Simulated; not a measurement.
# InSbO3: a trial structure relaxed, part 2 of 2

Where does InSbO3 go from the start given, cubic perovskite type (Pm-3m, No. 221)?

DFT PBE, scalar-relativistic, plane waves, PAW.

## (3) Full relaxation

input.yaml

```yaml
crystal:
  lattice:
    - [4.1375814707, 0.0, 0.0]
    - [0.0, 4.1375814707, 0.0]
    - [0.0, 0.0, 4.1375814707]
  atoms:
    - { symbol: In, position: [0.0, 0.0, 0.0] }
    - { symbol: Sb, position: [0.5, 0.5, 0.5] }
    - { symbol: O, position: [0.0, 0.5, 0.5] }
    - { symbol: O, position: [0.5, 0.0, 0.5] }
    - { symbol: O, position: [0.5, 0.5, 0.0] }
basis:
  ecutwfc: 420
kpoints:
  mp_grid: { grid: [10, 10, 10] }
hamiltonian:
  xc: pbe
scf:
  occupations: { method: gaussian, width: 0.1 }
output:
  forces: true
  stress: true
  eigenvalues: true
relax:
  adjacent_minimum: "off"
  f_tol: 0.01
  max_steps: 80
  cell: { stress_tol: 0.05 }
```

Run with:

```
$ dft run input.yaml --threads 1 --pin off --max-ram 2560MiB --backend cpu --events-out ev --progress --plain --runs-dir out
```

Standard output:

```text
Warning: RAYON_NUM_THREADS=1 ignored (pool sized by the plan → 1); use --threads N
Engine: dft, aarch64-unknown-linux-gnu
Pseudopotentials: kind: paw
Pseudopotential: In, paw, valence charge 13, recommended cutoff 420 eV (normal), In.paw
Pseudopotential: Sb, paw, valence charge 15, recommended cutoff 420 eV (normal), Sb.paw
Pseudopotential: O, paw, valence charge 6, recommended cutoff 420 eV (normal), O.paw
Functional definition: PBE
  parameter kappa = 0.804
  parameter beta = 0.06672455060314922
  exchange = pbe_x(kappa = kappa, mu = beta*pi^2/3)
  correlation = pbe_c(beta = beta)
Crystal: 5 atoms, lattice volume = 70.834 Å³
Basis set: ecut = 420 eV, 1357 PW (Γ), exchange–correlation on 60×60×60 points (8 copies of the dense FFT grid, shifted against one another)
Bands: 28, of which v1, the nominal top of the filled ones, is band 23 counted from 1 (22 counted from 0)
Symmetry: 48 space group operations
Space group: Pm-3m (ITA 221), of the structure as read, at distance tolerance 4.1e-5 Å
k-points: 56 of 1000
Non-local potential: In, projectors of the file, l = 0: 2, l = 1: 2, l = 2: 2, l = 3: 2
Non-local potential: Sb, projectors of the file, l = 0: 2, l = 1: 2, l = 2: 2, l = 3: 2
Non-local potential: O, projectors of the file, l = 0: 2, l = 1: 2, l = 2: 1
PAW form: soft (Blöchl's): semilocal exchange-correlation on the pseudo side does not see the compensation charge
PAW one-centre angular grid: In, 590 points (default); XC on 64 Gauss nodes
PAW one-centre angular grid: Sb, 590 points (default); XC on 64 Gauss nodes
PAW one-centre angular grid: O, 110 points (default); XC on 64 Gauss nodes
Initial density: superposition of atomic densities (neutral atoms: chi_scale 0, normalization atom), corrected by the library's trained network
Initial wavefunctions: pseudopotential atomic-orbital guess
Functional: x = pbe(κ = 0.804, μ = 0.2195149727645171), c = pbe(β = 0.06672455060314922)
SCF iter   1: F=—  HF=-13781.979206 eV  |F-HF|=—  |Δ(HF+E_count)|=         —  Δρ=3.63e-3  dr2=1.29e-2  ethr=1.77e-3  ⟨swp⟩=6.3  Hψ=7435  notcnv=0
preconditioner: auto → Kerker (q_TF=auto, 2.539 Å⁻¹)  [metal: Δε(μ)=0.063 eV  Ē_g=13.822 eV  σ=0.100 eV  W_gap=0.34  n_scr=18 (ndim 8)  ℏωp=26.5 eV  f_vac=0.000  D(μ)=2.38/eV (n_scr^D=18)]
SCF iter   2: F=—  HF=-13781.977167 eV  |F-HF|=—  |Δ(HF+E_count)|=   2.04e-3  Δρ=2.05e-3  dr2=6.21e-3  ethr=2.80e-5  ⟨swp⟩=1.1  Hψ=2025  notcnv=0
SCF iter   3: F=—  HF=-13781.975368 eV  |F-HF|=—  |Δ(HF+E_count)|=   1.80e-3  Δρ=5.64e-4  dr2=5.76e-4  ethr=1.35e-5  ⟨swp⟩=2.6  Hψ=2625  notcnv=0
SCF iter   4: F=—  HF=-13781.975182 eV  |F-HF|=—  |Δ(HF+E_count)|=   1.87e-4  Δρ=1.87e-4  dr2=2.92e-5  ethr=1.25e-6  ⟨swp⟩=2.1  Hψ=2693  notcnv=0
SCF iter   5: F=—  HF=-13781.975090 eV  |F-HF|=—  |Δ(HF+E_count)|=   9.11e-5  Δρ=6.34e-5  dr2=1.34e-6  ethr=6.34e-8  ⟨swp⟩=2.0  Hψ=2789  notcnv=0
SCF iter   6: F=—  HF=-13781.975091 eV  |F-HF|=—  |Δ(HF+E_count)|=   1.06e-6  Δρ=1.46e-5  dr2=1.36e-7  ethr=2.90e-9  ⟨swp⟩=2.1  Hψ=2531  notcnv=0
SCF iter   7: F=-13781.975092 eV  HF=-13781.975092 eV  |F-HF|=6.25e-9  |Δ(HF+E_count)|=   1.18e-7  Δρ=4.13e-6  dr2=1.16e-8  ethr=2.17e-10  ⟨swp⟩=8.1  Hψ=6786  notcnv=0
SCF 1 converged in 7 iterations: F = -13781.975092 eV  dr2 = 1.16e-8
relax step   1: F+E_penalty+E_count = -13781.97509159 eV  Δ(F+E_penalty+E_count) = +0.000e0 eV  max|allowed force component| = 2.338e-29 eV/Å  Δτ_max = 0.0000 Å  P = -1.766 GPa  Ω = 70.834 Å³  (7 SCF iters, dr2 threshold 1.00e-7 eV, accepted)
Crystal: 5 atoms, lattice volume = 69.794 Å³
Initial density: handed on by an earlier stage of this run
Initial wavefunctions: those handed on with the density
iter 1 solved again at ethr=3.56e-6 eV; its pass at ethr=3.10e-3 eV (dr2=1.64e-3 eV) is discarded
SCF iter   1: F=—  HF=-13781.984793 eV  |F-HF|=—  |Δ(HF+E_count)|=         —  Δρ=1.87e-3  dr2=2.00e-3  ethr=3.56e-6  ⟨swp⟩=2.0  Hψ=8015  notcnv=0
preconditioner: auto → Kerker (q_TF=auto, 2.545 Å⁻¹)  [metal: Δε(μ)=0.066 eV  Ē_g=13.930 eV  σ=0.100 eV  W_gap=0.36  n_scr=18 (ndim 8)  ℏωp=26.7 eV  f_vac=0.000  D(μ)=2.30/eV (n_scr^D=18)]
SCF iter   2: F=—  HF=-13781.984392 eV  |F-HF|=—  |Δ(HF+E_count)|=   4.00e-4  Δρ=8.59e-4  dr2=5.01e-4  ethr=3.56e-6  ⟨swp⟩=2.3  Hψ=2243  notcnv=0
SCF iter   3: F=—  HF=-13781.984293 eV  |F-HF|=—  |Δ(HF+E_count)|=   9.90e-5  Δρ=2.27e-4  dr2=5.94e-5  ethr=1.09e-6  ⟨swp⟩=2.6  Hψ=2462  notcnv=0
SCF iter   4: F=—  HF=-13781.984217 eV  |F-HF|=—  |Δ(HF+E_count)|=   7.65e-5  Δρ=5.22e-5  dr2=4.10e-6  ethr=1.29e-7  ⟨swp⟩=2.7  Hψ=2407  notcnv=0
iter 5 did not close the SCF: its close was put off for the readings that it lacked (scf_convergence_deferred on its scf_iter line)
SCF iter   5: F=-13781.984215 eV  HF=-13781.984215 eV  |F-HF|=1.25e-7  |Δ(HF+E_count)|=   1.28e-6  Δρ=1.32e-5  dr2=2.01e-7  ethr=8.91e-9  ⟨swp⟩=2.2  Hψ=2240  notcnv=0
SCF iter   6: F=-13781.984215 eV  HF=-13781.984215 eV  |F-HF|=1.64e-9  |Δ(HF+E_count)|=   3.37e-8  Δρ=4.06e-6  dr2=1.19e-8  ethr=4.37e-10  ⟨swp⟩=2.9  Hψ=6137  notcnv=0
SCF 2 converged in 6 iterations: F = -13781.984215 eV  dr2 = 1.19e-8
relax step   2: F+E_penalty+E_count = -13781.98421544 eV  Δ(F+E_penalty+E_count) = -9.124e-3 eV  max|allowed force component| = 1.181e-29 eV/Å  Δτ_max = 0.0000 Å  P = +0.117 GPa  Ω = 69.794 Å³  energy of the carried Pulay correction = +3.674e-3 eV  (6 SCF iters, dr2 threshold 5.00e-7 eV, accepted)
Crystal: 5 atoms, lattice volume = 69.857 Å³
iter 1 solved again at ethr=1.90e-8 eV; its pass at ethr=3.10e-3 eV (dr2=8.74e-6 eV) is discarded
SCF iter   1: F=—  HF=-13781.984081 eV  |F-HF|=—  |Δ(HF+E_count)|=         —  Δρ=1.18e-4  dr2=7.98e-6  ethr=1.90e-8  ⟨swp⟩=2.0  Hψ=7690  notcnv=0
preconditioner: auto → Kerker (q_TF=auto, 2.545 Å⁻¹)  [metal: Δε(μ)=0.066 eV  Ē_g=13.912 eV  σ=0.100 eV  W_gap=0.36  n_scr=18 (ndim 8)  ℏωp=26.7 eV  f_vac=0.000  D(μ)=2.30/eV (n_scr^D=18)]
SCF iter   2: F=—  HF=-13781.984012 eV  |F-HF|=—  |Δ(HF+E_count)|=   6.86e-5  Δρ=5.37e-5  dr2=1.90e-6  ethr=1.73e-8  ⟨swp⟩=2.8  Hψ=2548  notcnv=0
SCF iter   3: F=—  HF=-13781.984012 eV  |F-HF|=—  |Δ(HF+E_count)|=   3.20e-7  Δρ=1.43e-5  dr2=1.99e-7  ethr=4.14e-9  ⟨swp⟩=2.2  Hψ=2215  notcnv=0
iter 4 did not close the SCF: its close was put off for the readings that it lacked (scf_convergence_deferred on its scf_iter line)
SCF iter   4: F=-13781.984012 eV  HF=-13781.984012 eV  |F-HF|=7.49e-9  |Δ(HF+E_count)|=   1.26e-8  Δρ=3.14e-6  dr2=1.20e-8  ethr=4.32e-10  ⟨swp⟩=2.2  Hψ=2228  notcnv=0
iter 5 did not close the SCF: its close was put off for the readings that it lacked (scf_convergence_deferred on its scf_iter line)
SCF iter   5: F=-13781.984012 eV  HF=-13781.984012 eV  |F-HF|=4.11e-10  |Δ(HF+E_count)|=   3.13e-9  Δρ=7.00e-7  dr2=6.26e-10  ethr=2.60e-11  ⟨swp⟩=2.3  Hψ=2421  notcnv=0
SCF iter   6: F=-13781.984012 eV  HF=-13781.984012 eV  |F-HF|=1.82e-12  |Δ(HF+E_count)|=  1.31e-10  Δρ=1.99e-7  dr2=2.79e-11  ethr=1.36e-12  ⟨swp⟩=1.8  Hψ=4313  notcnv=0
SCF 3 converged in 6 iterations: F = -13781.984012 eV  dr2 = 2.79e-11
relax step   3: F+E_penalty+E_count = -13781.98401180 eV  Δ(F+E_penalty+E_count) = +2.036e-4 eV  max|allowed force component| = 1.841e-29 eV/Å  Δτ_max = 0.0000 Å  P = -0.003 GPa  Ω = 69.857 Å³  energy of the carried Pulay correction = +3.448e-3 eV  (6 SCF iters, dr2 threshold 3.40e-8 eV, accepted)
Initial wavefunctions: pseudopotential atomic-orbital guess (no wavefunctions were taken with the density)
iter 1 solved again at ethr=5.08e-8 eV; its pass at ethr=3.10e-3 eV (dr2=2.34e-5 eV) is discarded
SCF iter   1: F=—  HF=-13781.980865 eV  |F-HF|=—  |Δ(HF+E_count)|=         —  Δρ=1.05e-4  dr2=1.16e-6  ethr=5.08e-8  ⟨swp⟩=3.1  Hψ=11826  notcnv=0
preconditioner: auto → Kerker (q_TF=auto, 2.545 Å⁻¹)  [metal: Δε(μ)=0.066 eV  Ē_g=13.913 eV  σ=0.100 eV  W_gap=0.36  n_scr=18 (ndim 8)  ℏωp=26.7 eV  f_vac=0.000  D(μ)=2.30/eV (n_scr^D=18)]
SCF iter   2: F=—  HF=-13781.980799 eV  |F-HF|=—  |Δ(HF+E_count)|=   6.53e-5  Δρ=5.09e-5  dr2=2.25e-7  ethr=2.53e-9  ⟨swp⟩=2.3  Hψ=2511  notcnv=0
SCF iter   3: F=—  HF=-13781.980800 eV  |F-HF|=—  |Δ(HF+E_count)|=   5.61e-7  Δρ=9.96e-6  dr2=1.71e-8  ethr=4.89e-10  ⟨swp⟩=2.0  Hψ=2578  notcnv=0
SCF iter   4: F=—  HF=-13781.980800 eV  |F-HF|=—  |Δ(HF+E_count)|=   2.13e-8  Δρ=4.32e-7  dr2=2.58e-10  ethr=3.71e-11  ⟨swp⟩=2.0  Hψ=2122  notcnv=0
SCF iter   5: F=—  HF=-13781.980800 eV  |F-HF|=—  |Δ(HF+E_count)|=  5.82e-11  Δρ=1.66e-7  dr2=5.81e-11  ethr=1.00e-12  ⟨swp⟩=1.3  Hψ=1586  notcnv=0
SCF iter   6: F=-13781.980800 eV  HF=-13781.980800 eV  |F-HF|=3.64e-12  |Δ(HF+E_count)|=  1.82e-11  Δρ=6.94e-8  dr2=5.07e-12  ethr=1.00e-12  ⟨swp⟩=4.7  Hψ=5448  notcnv=0
SCF 4 converged in 6 iterations: F = -13781.980800 eV  dr2 = 5.07e-12
relax step   4: F+E_penalty+E_count = -13781.98079991 eV  Δ(F+E_penalty+E_count) = +3.212e-3 eV  max|allowed force component| = 1.152e-29 eV/Å  Δτ_max = 0.0000 Å  P = -0.077 GPa  Ω = 69.857 Å³  stress off target by 7.74e-2 GPa  SCF on the basis re-selected at this cell (its energy is not comparable with the rows above)  (6 SCF iters)
basis re-selected at this cell: Δ(F+E_penalty+E_count) = +3.212e-3 eV, ΔP = -0.074 GPa vs the last step (what re-selecting the basis moved, of the pressure what is left beyond the Pulay correction that the steps carried, after the strain that the cell walked since its last selection, with what the two solves' SCF thresholds leave and, on support functions, any second-order correction that the steps lacked; it is no measure of the basis error at this ecutwfc). This SCF's stress stands 7.74e-2 GPa from its target on what of the cell is left free (relax.cell.stress_tol is 5.00e-2 GPa) and its largest allowed force component is 1.15e-29 eV/Å (relax.f_tol is 1.00e-2 eV/Å): not within both, so this SCF does not close the relaxation
Crystal: 5 atoms, lattice volume = 69.816 Å³
iter 1 solved again at ethr=7.56e-9 eV; its pass at ethr=3.10e-3 eV (dr2=3.48e-6 eV) is discarded
SCF iter   1: F=—  HF=-13781.981023 eV  |F-HF|=—  |Δ(HF+E_count)|=         —  Δρ=7.48e-5  dr2=3.14e-6  ethr=7.56e-9  ⟨swp⟩=2.0  Hψ=7685  notcnv=0
preconditioner: auto → Kerker (q_TF=auto, 2.545 Å⁻¹)  [metal: Δε(μ)=0.066 eV  Ē_g=13.918 eV  σ=0.100 eV  W_gap=0.36  n_scr=18 (ndim 8)  ℏωp=26.7 eV  f_vac=0.000  D(μ)=2.29/eV (n_scr^D=18)]
SCF iter   2: F=—  HF=-13781.980956 eV  |F-HF|=—  |Δ(HF+E_count)|=   6.77e-5  Δρ=3.50e-5  dr2=8.03e-7  ethr=6.82e-9  ⟨swp⟩=2.7  Hψ=2426  notcnv=0
SCF iter   3: F=—  HF=-13781.980955 eV  |F-HF|=—  |Δ(HF+E_count)|=   1.50e-7  Δρ=8.77e-6  dr2=8.31e-8  ethr=1.74e-9  ⟨swp⟩=2.1  Hψ=2174  notcnv=0
iter 4 did not close the SCF: its close was put off for the readings that it lacked (scf_convergence_deferred on its scf_iter line)
SCF iter   4: F=-13781.980955 eV  HF=-13781.980955 eV  |F-HF|=4.77e-9  |Δ(HF+E_count)|=   1.04e-8  Δρ=2.16e-6  dr2=7.20e-9  ethr=1.81e-10  ⟨swp⟩=2.7  Hψ=2366  notcnv=0
iter 5 did not close the SCF: its close was put off for the readings that it lacked (scf_convergence_deferred on its scf_iter line)
SCF iter   5: F=-13781.980955 eV  HF=-13781.980955 eV  |F-HF|=1.71e-10  |Δ(HF+E_count)|=   2.02e-9  Δρ=5.87e-7  dr2=3.15e-10  ethr=1.56e-11  ⟨swp⟩=2.0  Hψ=2368  notcnv=0
SCF iter   6: F=-13781.980955 eV  HF=-13781.980955 eV  |F-HF|=1.82e-12  |Δ(HF+E_count)|=  3.64e-11  Δρ=1.19e-7  dr2=1.39e-11  ethr=1.00e-12  ⟨swp⟩=1.4  Hψ=4446  notcnv=0
SCF 5 converged in 6 iterations: F = -13781.980955 eV  dr2 = 1.39e-11
relax step   5: F+E_penalty+E_count = -13781.98095535 eV  Δ(F+E_penalty+E_count) = -1.554e-4 eV  max|allowed force component| = 1.081e-28 eV/Å  Δτ_max = 0.0000 Å  P = -0.001 GPa  Ω = 69.816 Å³  energy of the carried Pulay correction = +1.454e-4 eV  (6 SCF iters, dr2 threshold 1.50e-8 eV, accepted)
iter 1 solved again at ethr=5.10e-8 eV; its pass at ethr=3.10e-3 eV (dr2=2.34e-5 eV) is discarded
SCF iter   1: F=—  HF=-13781.980998 eV  |F-HF|=—  |Δ(HF+E_count)|=         —  Δρ=2.86e-6  dr2=3.04e-9  ethr=5.10e-8  ⟨swp⟩=3.1  Hψ=11812  notcnv=0
eigensolver tolerance schedule: the retry pair's looser diagonalisation over-reported the residual by 7705.87 of it (diagonalisation noise at 0.15 of the residual, at the tolerance the schedule requests for it); recorded, not acted on — ethr = c·dr2/N_el stays at c = 1.0e-1
preconditioner: auto → Kerker (q_TF=auto, 2.545 Å⁻¹)  [metal: Δε(μ)=0.066 eV  Ē_g=13.917 eV  σ=0.100 eV  W_gap=0.36  n_scr=18 (ndim 8)  ℏωp=26.7 eV  f_vac=0.000  D(μ)=2.29/eV (n_scr^D=18)]
SCF iter   2: F=—  HF=-13781.980934 eV  |F-HF|=—  |Δ(HF+E_count)|=   6.38e-5  Δρ=1.15e-6  dr2=4.67e-10  ethr=6.61e-12  ⟨swp⟩=3.8  Hψ=4149  notcnv=0
SCF iter   3: F=—  HF=-13781.980934 eV  |F-HF|=—  |Δ(HF+E_count)|=  4.00e-11  Δρ=7.97e-7  dr2=2.33e-10  ethr=1.02e-12  ⟨swp⟩=1.0  Hψ=1569  notcnv=0
iter 4 did not close the SCF: its close was put off for the readings that it lacked (scf_convergence_deferred on its scf_iter line)
SCF iter   4: F=-13781.980934 eV  HF=-13781.980934 eV  |F-HF|=1.82e-11  |Δ(HF+E_count)|=  2.91e-11  Δρ=2.61e-7  dr2=3.77e-11  ethr=1.00e-12  ⟨swp⟩=1.0  Hψ=1568  notcnv=0
iter 5 did not close the SCF: its close was put off for the readings that it lacked (scf_convergence_deferred on its scf_iter line)
SCF iter   5: F=-13781.980934 eV  HF=-13781.980934 eV  |F-HF|=9.09e-12  |Δ(HF+E_count)|=  3.64e-12  Δρ=2.11e-7  dr2=2.09e-11  ethr=1.00e-12  ⟨swp⟩=1.0  Hψ=1568  notcnv=0
iter 6 did not close the SCF: its close was put off for the readings that it lacked (scf_convergence_deferred on its scf_iter line)
SCF iter   6: F=-13781.980934 eV  HF=-13781.980934 eV  |F-HF|=1.82e-12  |Δ(HF+E_count)|=  3.64e-12  Δρ=1.36e-7  dr2=7.83e-12  ethr=1.00e-12  ⟨swp⟩=1.0  Hψ=1568  notcnv=0
iter 7 did not close the SCF: its close was put off for the readings that it lacked (scf_convergence_deferred on its scf_iter line)
SCF iter   7: F=-13781.980934 eV  HF=-13781.980934 eV  |F-HF|=1.82e-12  |Δ(HF+E_count)|=  5.46e-12  Δρ=5.38e-8  dr2=1.19e-12  ethr=1.00e-12  ⟨swp⟩=1.0  Hψ=1568  notcnv=0
SCF iter   8: F=-13781.980934 eV  HF=-13781.980934 eV  |F-HF|=3.64e-12  |Δ(HF+E_count)|=  5.46e-12  Δρ=2.30e-8  dr2=2.03e-13  ethr=1.00e-12  ⟨swp⟩=2.4  Hψ=4176  notcnv=0
SCF 6 converged in 8 iterations: F = -13781.980934 eV  dr2 = 2.03e-13
relax step   6: F+E_penalty+E_count = -13781.98093412 eV  Δ(F+E_penalty+E_count) = +2.124e-5 eV  max|allowed force component| = 9.635e-29 eV/Å  Δτ_max = 0.0000 Å  P = -0.003 GPa  Ω = 69.816 Å³  stress off target by 2.80e-3 GPa  SCF on the basis re-selected at this cell (its energy is not comparable with the rows above)  (8 SCF iters)
basis re-selected at this cell: Δ(F+E_penalty+E_count) = +2.124e-5 eV, ΔP = -0.002 GPa vs the last step (what re-selecting the basis moved, of the pressure what is left beyond the Pulay correction that the steps carried, after the strain that the cell walked since its last selection, with what the two solves' SCF thresholds leave and, on support functions, any second-order correction that the steps lacked; it is no measure of the basis error at this ecutwfc). This SCF's stress stands 2.80e-3 GPa from its target on what of the cell is left free (relax.cell.stress_tol is 5.00e-2 GPa) and its largest allowed force component is 9.63e-29 eV/Å (relax.f_tol is 1.00e-2 eV/Å): within both
SCF converged after 8 iterations
Free energy (F): -13781.980934 eV
Harris-Foulkes:  -13781.980934 eV  (|F-HF|=3.64e-12)
Internal energy: -13781.969462 eV  (E = F + TS)
E sigma→0 (E₀):  -13781.975198 eV
Entropy (-TS):   -0.011472 eV (-2.294 meV/atom)
Fermi energy:    10.160363 eV
--- Per-component energies (eV) ---
  E_band       = -164.007137
  E_kinetic    = 971.600425
  E_local      = -3424.853112  (includes V_loc(G=0)·N_el)
  E_nonlocal   = 878.930420
  E_hartree    = 1397.391473
  E_xc         = -575.291455
  E_vxc        = -478.015923  (∫ρ·V_xc dr)
  E_paw        = -9205.176771  (= ΣΔE_a)
  E_vpaw       = -906.459237  (= ΣTr[D̂ρ^β])
  E_aug_tail   = 0.007344  (compensation charges beyond the density's cutoff)
  E_ewald      = -3824.577785
  E_smearing   = -0.011472  (= −TS)
  E_closure    = 0.000000  (closes the sum)
  Σ components = -13781.980934   (vs F -13781.980934, Δ=0.00e0)
--- Forces (eV/Å), atoms counted from 1 ---
  atom   1  In    -0.00000000     0.00000000    -0.00000000
  atom   2  Sb     0.00000000     0.00000000     0.00000000
  atom   3  O     -0.00000000     0.00000000    -0.00000000
  atom   4  O      0.00000000     0.00000000     0.00000000
  atom   5  O     -0.00000000    -0.00000000     0.00000000
  max |Σ_I F_I| component: 2.34e-29 eV/Å
--- Stress (GPa, compression-positive) ---
       -0.002804      -0.000000      -0.000000
       -0.000000      -0.002804      -0.000000
       -0.000000      -0.000000      -0.002804
  P = ⅓ Tr σ = -0.0028 GPa (-0.028 kbar)
--- Band table (eV; the first three rows and the last of 56) ---
  k-point 0: bands = ["-20.0480", "-20.0480", "-19.8687", "-19.8687", "-19.8687", "-9.9821", "-7.2917", "-7.2917", "-3.2993", "-3.2993", "-3.2985", "-3.2985", "-3.2985", "2.6471", "2.6471", "2.6471", "6.3733", "7.1922", "7.2272", "7.2272", "7.2272", "7.5272", "7.5272", "7.5272", "17.1869", "17.1869", "17.1869", "18.8875"]
  k-point 1: bands = ["-20.0479", "-20.0433", "-19.8691", "-19.8691", "-19.8687", "-9.9408", "-7.3738", "-7.2884", "-3.3040", "-3.3023", "-3.3023", "-3.2984", "-3.2965", "2.5468", "2.6804", "2.6804", "6.0151", "7.2156", "7.2156", "7.2959", "7.5061", "7.5125", "7.5125", "7.8920", "16.5683", "17.0751", "17.0751", "19.0205"]
  k-point 2: bands = ["-20.0479", "-20.0309", "-19.8702", "-19.8702", "-19.8686", "-9.8195", "-7.6012", "-7.2796", "-3.3163", "-3.3122", "-3.3122", "-3.2980", "-3.2890", "2.3423", "2.7702", "2.7702", "5.4287", "7.1606", "7.1606", "7.4514", "7.4965", "7.4965", "8.0816", "8.7879", "15.5096", "16.8019", "16.8019", "19.3899"]
  k-point 55: bands = ["-19.9716", "-19.9716", "-19.8777", "-19.8777", "-19.8777", "-8.3493", "-8.3493", "-8.3493", "-3.2619", "-3.2619", "-3.2610", "-3.2610", "-3.2610", "-2.2551", "5.1165", "5.1165", "5.1165", "6.7992", "6.7992", "7.9919", "8.4969", "8.4969", "8.4969", "13.9751", "13.9751", "13.9751", "15.6147", "16.1760"]
--- Relaxed structure (4 steps of the walk, 4 accepted, 2 SCFs on fresh bases) ---
  F+E_penalty+E_count = -13781.98093412 eV   max|allowed force component| = 9.635e-29 eV/Å   (the final SCF, on the basis selected at the relaxed cell)
  cell:  # Å, volume = 69.8161 Å³
    - [4.117673691056, 3.1697597001373255e-34, 1.2839532962581572e-34]
    - [3.1697597001373255e-34, 4.117673691056, 1.2839532962581572e-34]
    - [1.2839532962581572e-34, 1.2839532962581572e-34, 4.117673691056]
  atoms:
    - { symbol: In, position: [-1.842494885296624e-36, -1.697034761791183e-37, -1.0303425344512937e-36] }
    - { symbol: Sb, position: [0.49999999999999994, 0.49999999999999994, 0.49999999999999994] }
    - { symbol: O, position: [-1.8424948850357875e-36, 0.49999999999999994, 0.49999999999999994] }
    - { symbol: O, position: [0.49999999999999994, 1.042464211302054e-36, 0.49999999999999994] }
    - { symbol: O, position: [0.49999999999999994, 0.49999999999999994, 6.060838437957293e-38] }
```

It took 44 s on 1 thread of Arm Neoverse V1, shared host; peak memory 0.4 GiB.

Relaxation path:

```
step  energy from step 1 (eV/cell)  largest force component (eV/Å)  pressure (GPa)  volume (Å³)
   1                        0.0000                          0.0000           -1.77        70.83
   2                       -0.0091                          0.0000            0.12        69.79
   3                       -0.0089                          0.0000            0.00        69.86
   4                       -0.0057                          0.0000           -0.08        69.86
   5                       -0.0059                          0.0000            0.00        69.82
   6                       -0.0058                          0.0000            0.00        69.82
```

Step 1 is the start. Steps 4, 6 each repeat the geometry before them on a plane-wave basis chosen anew, so the energy can jump there without any move.

|  | before | after | change |
| --- | --- | --- | --- |
| a (Å) | 4.138 | 4.118 | -0.5 % |
| b (Å) | 4.138 | 4.118 | -0.5 % |
| c (Å) | 4.138 | 4.118 | -0.5 % |
| volume (Å³/atom) | 14.17 | 13.96 | -1.4 % |
| shortest distance (Å) | 2.069 | 2.059 | -0.5 % |
| space group (0.01 Å) | Pm-3m | Pm-3m | same |

The run keeps the 48 symmetry operations of the start, so it could not have lowered the symmetry.

## (4) Results

The summary covers parts 1 to 2. Changes of volume or cell count from the first structure of part 1.

Formation energies count from the elements, computed with the same settings in runs not shown here.

```
                          quantity                                                                      value
                              cell  a = 4.118 Å, b = 4.118 Å, c = 4.118 Å, α = 90.00°, β = 90.00°, γ = 90.00°
                       space group                                                            Pm-3m (No. 221)
                            volume                                                              13.96 Å³/atom
                   gap on the mesh                                                               none (metal)
formation energy from the elements                                                             -0.947 eV/atom
```

The space group stayed Pm-3m, and from the first guess the volume went from 14.17 to 13.96 Å³/atom. With -0.95 eV/atom it lies under the elements, which doesn't yet make it stable against other compounds of them. The runs treat Sb without spin-orbit coupling.
